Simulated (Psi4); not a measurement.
# BaF (SMILES [F][Ba]) at UPBE/def2-SVP (density fitting with def2-universal-jkfit, core potential, sweep point 3)

Aim: the vertical doublet–quartet gap of BaF at UPBE/def2-SVP (density fitting with def2-universal-jkfit, core potential, sweep point 3), from 2 runs. 

The results are computed with Psi4 1.11.

### Step 1. The molecule

The species is BaF (2 atoms), meant as a doublet with charge 0. SMILES: `[F][Ba]`. The shape is that of a PBE0-D4/def2-TZVP optimisation.

Bond lengths: F1–Ba2 2.149 Å.

### Step 2. A single-point energy at UPBE/def2-SVP (density fitting with def2-universal-jkfit, core potential, sweep point 3)

Input file input.dat:

```
memory 1600 MB

molecule geom {
  0 2
  F      0.000000     0.000000    -0.084190
  Ba     0.000000     0.000000     2.064510
  symmetry c1
}

set {
  reference uks
  puream true
  scf_type df
  dft_radial_points 99
  dft_spherical_points 590
  df_basis_scf def2-universal-jkfit
  maxiter 100
}

energy("pbe/def2-SVP")
```

Launch:

```bash
$ psi4 -n 1 input.dat output.dat
```

output.dat:

```text
[...]
    !!!  WARNING: ECP capability is in beta. Please check occupations closely.  !!!
[...]
  Running in c1 symmetry.
[...]
  Nuclear repulsion =   22.165006264392428
[...]
  Multiplicity = 2
[...]
  Nalpha       = 10
  Nbeta        = 9
[...]
    Number of basis functions: 44
[...]
   @DF-UKS iter   1:  -125.06723146531490   -1.45999e-01   1.36513e-02 DIIS/ADIIS
[...]
   @DF-UKS iter   9:  -125.21184009895525   -6.79022e-09   1.09930e-07 DIIS
[...]
   @S^2 Observed:                7.502523016E-01
[...]
    Orbital Energies [Eh]
    ---------------------
    Alpha Occupied:
       1A    -24.171438     2A     -1.234305     3A     -0.949948
       4A     -0.676021     5A     -0.676021     6A     -0.655529
       7A     -0.280891     8A     -0.280891     9A     -0.275890
      10A     -0.107339
    Alpha Virtual:
      11A     -0.057290    12A     -0.057290    13A     -0.049488
      14A     -0.049488    15A     -0.037077    16A     -0.005472
      17A     -0.005472    18A      0.017829    19A      0.049900
      20A      0.068812    21A      0.068812    22A      0.076283
      23A      0.076283    24A      0.104675    25A      0.158970
[...]
  @DF-UKS Final Energy:  -125.21184009895525
   => Energetics <=
    Nuclear Repulsion Energy =             22.1650062643924279
    One-Electron Energy =                -226.2366397345366238
    Two-Electron Energy =                  92.9530834423286336
    DFT Exchange-Correlation Energy =     -14.0932900711396716
    Empirical Dispersion Energy =           0.0000000000000000
    VV10 Nonlocal Energy =                  0.0000000000000000
    Total Energy =                       -125.2118400989552498
[...]
 Multipole Moments:
 ------------------------------------------------------------------------------------
     Multipole            Electronic (a.u.)      Nuclear  (a.u.)        Total (a.u.)
 ------------------------------------------------------------------------------------
 L = 1.  Multiply by 2.5417464519 to convert [e a0] to [Debye]
 Dipole X            :          0.0000001            0.0000000            0.0000001
 Dipole Y            :         -0.0000001            0.0000000           -0.0000001
 Dipole Z            :         28.2282129          -27.2026835            1.0255294
 Magnitude           :                                                    1.0255294
[...]
```

Run time: 7.2 s. Hardware: 1 thread of Intel Xeon at 2.70GHz, shared host; peak memory 0.34 GiB.

### Step 3. The quartet

Input file job.inp:

```
memory 1600 mb

molecule geom {
  0 4
  F      0.000000     0.000000    -0.084190
  Ba     0.000000     0.000000     2.064510
  symmetry c1
}

set basis def2-SVP
set reference uks
set puream true
set scf_type df
set dft_radial_points 99
set dft_spherical_points 590
set df_basis_scf def2-universal-jkfit
set maxiter 100

energy('pbe')
print_variables()
```

Launch:

```bash
$ psi4 -n 1 job.inp job.out
```

job.out:

```text
[...]
    !!!  WARNING: ECP capability is in beta. Please check occupations closely.  !!!
[...]
  Running in c1 symmetry.
[...]
  Nuclear repulsion =   22.165006264392428
[...]
  Multiplicity = 4
[...]
  Nalpha       = 11
  Nbeta        = 8
[...]
    Number of basis functions: 44
[...]
   @DF-UKS iter   1:  -124.91739584579864    3.83675e-03   2.74924e-03 ADIIS/DIIS
[...]
   @DF-UKS iter   8:  -124.92684984199495   -2.46970e-09   3.88035e-07 DIIS
[...]
   @S^2 Observed:                3.751475224E+00
[...]
    Orbital Energies [Eh]
    ---------------------
    Alpha Occupied:
       1A    -24.449850     2A     -1.260339     3A     -1.181654
       4A     -0.722113     5A     -0.676384     6A     -0.676384
       7A     -0.534495     8A     -0.493380     9A     -0.493380
      10A     -0.105200    11A     -0.067204
    Alpha Virtual:
      12A     -0.044247    13A     -0.044247    14A     -0.043350
      15A     -0.035197    16A     -0.030496    17A     -0.030496
      18A     -0.006328    19A      0.028217    20A      0.065647
      21A      0.066229    22A      0.066229    23A      0.078509
      24A      0.085634    25A      0.151948    26A      0.151948
[...]
  @DF-UKS Final Energy:  -124.92684984199495
   => Energetics <=
    Nuclear Repulsion Energy =             22.1650062643924279
    One-Electron Energy =                -223.8485825617466958
    Two-Electron Energy =                  90.7303815106459126
    DFT Exchange-Correlation Energy =     -13.9736550552865832
    Empirical Dispersion Energy =           0.0000000000000000
    VV10 Nonlocal Energy =                  0.0000000000000000
    Total Energy =                       -124.9268498419949509
[...]
 Multipole Moments:
 ------------------------------------------------------------------------------------
     Multipole            Electronic (a.u.)      Nuclear  (a.u.)        Total (a.u.)
 ------------------------------------------------------------------------------------
 L = 1.  Multiply by 2.5417464519 to convert [e a0] to [Debye]
 Dipole X            :         -0.0000007            0.0000000           -0.0000007
 Dipole Y            :          0.0000008            0.0000000            0.0000008
 Dipole Z            :         26.9641386          -27.2026835           -0.2385449
 Magnitude           :                                                    0.2385449
[...]
```

It took 6 s on 1 thread of Intel Xeon at 2.70GHz, shared host; peak memory 0.34 GiB.

### Step 4. Results

Level: UPBE/def2-SVP (density fitting with def2-universal-jkfit, core potential, sweep point 3).

| quantity | value |
| --- | --- |
| doublet: total energy | -125.21184 Eh |
| doublet: dipole moment | 2.61 D |
| doublet: HOMO energy (highest over α and β) | -2.92 eV |
| doublet: LUMO energy (lowest over α and β) | -2.21 eV |
| doublet: ⟨S²⟩ | 0.750 |
| quartet: total energy | -124.92685 Eh |
| quartet: dipole moment | 0.61 D |
| quartet: HOMO energy (highest over α and β) | -1.83 eV |
| quartet: ⟨S²⟩ | 3.751 |
| vertical energy of the quartet above the doublet | 7.755 eV |

In words: At this shape the quartet lies 7.75 eV (179 kcal/mol) above the doublet.
